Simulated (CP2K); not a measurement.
**C2H6FNSi (SMILES C/C=N\[SiH2]F) at MNDOD**

Aim: the vertical electron affinity of C2H6FNSi at MNDOD, from 2 runs. 

The results are computed with CP2K 2026.2.

3 further runs of the same task are left out: 3 set aside as unsound or not needed.

## (1) Starting point

C2H6FNSi: 11 atoms, total charge 0, spin state singlet. SMILES: `C/C=N\[SiH2]F`. The shape is that of a GFN2-xTB optimisation. This is one conformer, not always the lowest.

Bond lengths: C1–C2 1.491 Å, C2–N3 1.251 Å, N3–Si4 1.706 Å, Si4–F5 1.625 Å, C1–H6 1.090 Å, C1–H7 1.090 Å, C1–H8 1.086 Å, C2–H9 1.094 Å, Si4–H10 1.450 Å, Si4–H11 1.450 Å. Some angles: C1–C2–N3 127.7°, C2–N3–Si4 138.8°, N3–Si4–F5 117.1°, C1–C2–H9 115.0°, N3–C2–H9 117.4°, C2–C1–H6 109.4°, C2–C1–H7 109.3°, C2–C1–H8 111.1°, N3–Si4–H10 106.4°, N3–Si4–H11 106.5°.

## (2) Energy and gradient at MNDOD

Input file gas.inp:

```
&FORCE_EVAL
  METHOD QUICKSTEP
  &DFT
    CHARGE 0
    MULTIPLICITY 1
    &QS
      METHOD MNDOD
      EPS_DEFAULT 1.0E-10
      &SE
        &COULOMB
          CUTOFF [angstrom] 50
          RC_RANGE [angstrom] 0
        &END
        &EXCHANGE
          CUTOFF [angstrom] 50
          RC_RANGE [angstrom] 0
        &END
      &END
    &END
    &POISSON
      PERIODIC NONE
      POISSON_SOLVER ANALYTIC
    &END
    &SCF
      SCF_GUESS ATOMIC
      EPS_SCF 1.0E-06
      MAX_SCF 50
      &OT ON
        MINIMIZER DIIS
        PRECONDITIONER FULL_ALL
      &END
      &OUTER_SCF
        EPS_SCF 1.0E-06
        MAX_SCF 8
      &END
    &END
    &PRINT
      &MOMENTS
        PERIODIC F
        REFERENCE COM
        MAX_MOMENT 1
      &END
      &MO_CUBES
        NLUMO 1
        NHOMO -1
        WRITE_CUBE F
      &END
      &HIRSHFELD OFF
      &END
    &END
  &END
  &SUBSYS
    &CELL
      ABC [angstrom] 18.9 19.1 20.3
      PERIODIC NONE
    &END
    &COORD
      UNIT bohr
      C     -0.5068812     2.1717300    -2.0839900
      C     -0.5577338    -0.6441131    -2.0200983
      N     -0.0996453    -2.0554551    -0.1804311
      Si     0.7350468    -1.8025342     2.9224426
      F      1.1442670     1.0311858     4.0345842
      H     -2.3473800     2.8765222    -2.6798584
      H      0.8763038     2.7972482    -3.4751497
      H     -0.0315017     2.9437587    -0.2435101
      H     -1.0530877    -1.5486117    -3.8112563
      H      3.2023866    -2.9705928     3.1594898
      H     -1.3617744    -2.7991568     4.3777962
    &END
    &TOPOLOGY
      &CENTER_COORDINATES
      &END
    &END
  &END
  &PRINT
    &FORCES ON
    &END
  &END
&END

&GLOBAL
  PROJECT_NAME gas
  RUN_TYPE ENERGY_FORCE
  PRINT_LEVEL MEDIUM
&END
```

On the command line:

```console
OMP_NUM_THREADS=1 cp2k.psmp -i gas.inp -o gas.out
```

Log:

```text
CP2K| version string:                                       CP2K version 2026.2
[...]
 GLOBAL| Method name                                                        CP2K
[...]
 GLOBAL| Run type                                                   ENERGY_FORCE
[...]
                             - Atoms:                                         11
[...]
                             - Spherical basis functions:                     31
[...]
 Number of electrons:                                                         30
[...]
     1 OT DIIS     0.15E+00    0.0     0.32436907       -33.7833430097 -3.38E+01
[...]
     7 OT DIIS     0.15E+00    0.0     0.00000063       -41.0079976398 -1.21E-10
  *** SCF run converged in     7 steps ***
  Core-core repulsion energy [eV]:                           2161.97927160450627
  Core Hamiltonian energy [eV]:                             -1805.38688522710413
  Two-electron integral energy [eV]:                        -2944.95350268605762
  Electronic energy [eV]:                                   -3277.86363657013317
  Total energy [eV]:                                        -1115.88436496562690
  Atomic reference energy [eV]:                              1112.29732499421607
  Heat of formation [kcal/mol]:                               -82.71911338947291
[...]
 SE_DIPOLE| Moment [Debye]          0.60889219      -1.44726388       2.35477105
 SE_DIPOLE| Derivative [a.u.]       0.00000000       0.00000000       0.00000000
 *** WARNING in qs_scf_post_se.F:140 :: Printing of MO cube files not ***
 *** implemented for Semi-Empirical method.                           ***
 ENERGY| Total FORCE_EVAL ( QS ) energy [hartree]            -41.007997639869757
 FORCES| Atomic forces [hartree/bohr]
 FORCES|   Atom     x               y               z               |f|
 FORCES|      1 -1.30050592E-03  8.51591754E-04 -5.43133627E-03   5.64941925E-03
 FORCES|      2 -9.56364069E-03  8.72469689E-03 -3.72486275E-02   3.94340438E-02
 FORCES|      3  2.79054758E-03 -3.02148912E-02  1.34882462E-02   3.32063186E-02
 FORCES|      4  2.64699899E-03 -6.52802599E-02  1.84945156E-02   6.79011491E-02
 FORCES|      5  9.20690789E-03  6.32554777E-02  2.54224611E-02   6.87918900E-02
 FORCES|      6 -1.52547565E-02  7.96723421E-03 -3.24813246E-03   1.75138454E-02
 FORCES|      7  1.22977931E-02  7.33435902E-03 -1.02322538E-02   1.75990782E-02
 FORCES|      8  3.06626626E-03  1.56727129E-02  1.19158733E-02   1.99254600E-02
 FORCES|      9 -3.69268419E-03 -3.45591172E-03 -1.31929802E-02   1.41291885E-02
 FORCES|     10 -1.41154648E-02 -1.97979526E-03  3.77132898E-03   1.47441127E-02
 FORCES|     11  1.39185383E-02 -2.87521428E-03 -3.73909507E-03   1.46960334E-02
 FORCES| Sum     2.91433544E-16 -9.99200722E-16 -6.38378239E-16
 FORCES| Total atomic force                                       1.22100875E-15
[...]
```

It took 0.76 s on 1 thread of Arm Neoverse V1, shared host.

## (3) The doublet anion at the same level

Input file mol.inp:

```
&GLOBAL
  PROJECT_NAME mol
  RUN_TYPE ENERGY_FORCE
  PRINT_LEVEL MEDIUM
&END

&FORCE_EVAL
  METHOD QS
  &DFT
    CHARGE -1
    MULTIPLICITY 2
    UNRESTRICTED_KOHN_SHAM T
    &QS
      METHOD MNDOD
      EPS_DEFAULT 1.0E-10
      &SE
        &COULOMB
          CUTOFF [angstrom] 50
          RC_RANGE [angstrom] 0
        &END
        &EXCHANGE
          CUTOFF [angstrom] 50
          RC_RANGE [angstrom] 0
        &END
      &END
    &END
    &POISSON
      PERIODIC NONE
      POISSON_SOLVER ANALYTIC
    &END
    &SCF
      SCF_GUESS ATOMIC
      EPS_SCF 1.0E-06
      MAX_SCF 40
      &OT ON
        MINIMIZER DIIS
        PRECONDITIONER FULL_SINGLE_INVERSE
      &END
      &OUTER_SCF
        EPS_SCF 1.0E-06
        MAX_SCF 8
      &END
    &END
    &PRINT
      &MOMENTS
        PERIODIC F
        REFERENCE COM
        MAX_MOMENT 1
      &END
      &MO_CUBES
        NLUMO 3
        NHOMO -1
        WRITE_CUBE F
      &END
      &HIRSHFELD OFF
      &END
    &END
  &END
  &SUBSYS
    &CELL
      ABC [angstrom] 18.9 19.1 20.3
      PERIODIC NONE
    &END
    &COORD
      UNIT bohr
      C     -0.5068812     2.1717300    -2.0839900
      C     -0.5577338    -0.6441131    -2.0200983
      N     -0.0996453    -2.0554551    -0.1804311
      Si     0.7350468    -1.8025342     2.9224426
      F      1.1442670     1.0311858     4.0345842
      H     -2.3473800     2.8765222    -2.6798584
      H      0.8763038     2.7972482    -3.4751497
      H     -0.0315017     2.9437587    -0.2435101
      H     -1.0530877    -1.5486117    -3.8112563
      H      3.2023866    -2.9705928     3.1594898
      H     -1.3617744    -2.7991568     4.3777962
    &END
    &TOPOLOGY
      &CENTER_COORDINATES
      &END
    &END
  &END
  &PRINT
    &FORCES ON
    &END
  &END
&END
```

On the command line:

```console
OMP_NUM_THREADS=1 cp2k.psmp -i mol.inp -o mol.out
```

Log, cut to the lines that bear on the results:

```text
CP2K| version string:                                       CP2K version 2026.2
[...]
 GLOBAL| Method name                                                        CP2K
[...]
 GLOBAL| Run type                                                   ENERGY_FORCE
[...]
                             - Atoms:                                         11
[...]
                             - Spherical basis functions:                     31
[...]
 Number of electrons:                                                         16
[...]
     1 OT DIIS     0.80E-01    0.0     0.15559158       -33.9246512336 -3.39E+01
[...]
     8 OT DIIS     0.80E-01    0.0     0.00000089       -41.0246641639 -1.05E-09
  *** SCF run converged in     8 steps ***
  Core-core repulsion energy [eV]:                           2161.97927160450627
  Core Hamiltonian energy [eV]:                             -1833.33406118472885
  Two-electron integral energy [eV]:                        -2889.96618913814063
  Electronic energy [eV]:                                   -3278.31715575379894
  Total energy [eV]:                                        -1116.33788414929290
  Atomic reference energy [eV]:                              1112.29732499421607
  Heat of formation [kcal/mol]:                               -93.17751504570622
[...]
 SE_DIPOLE| Moment [Debye]         -0.64633504      -2.33525368      -2.19119776
 SE_DIPOLE| Derivative [a.u.]       0.00000000       0.00000000       0.00000000
 *** WARNING in qs_scf_post_se.F:140 :: Printing of MO cube files not ***
 *** implemented for Semi-Empirical method.                           ***
 ENERGY| Total FORCE_EVAL ( QS ) energy [hartree]            -41.024664164088307
[...]
```

Wall time 1.7 s (1 thread of Arm Neoverse V1, shared host).

## (4) Summary of results

Level: MNDOD.

```
                                                   quantity           value
                             singlet C2H6FNSi: total energy    -41.00800 Eh
                            singlet C2H6FNSi: dipole moment          2.83 D
singlet C2H6FNSi: heat of formation at this unrelaxed shape  -82.7 kcal/mol
                 singlet C2H6FNSi: largest force on an atom      3.537 eV/Å
                                doublet anion: total energy    -41.02466 Eh
   doublet anion: heat of formation at this unrelaxed shape  -93.2 kcal/mol
                    doublet anion: largest force on an atom      9.539 eV/Å
          vertical electron affinity (to the doublet anion)        0.454 eV
```

What this shows: At fixed nuclei the extra electron is bound by 0.45 eV (43.8 kJ/mol). The largest force (singlet C2H6FNSi) is 3.54 eV/Å: the shape isn't a stationary point for this species at this level. A minimal valence basis can't be trusted even for the sign of an electron affinity.
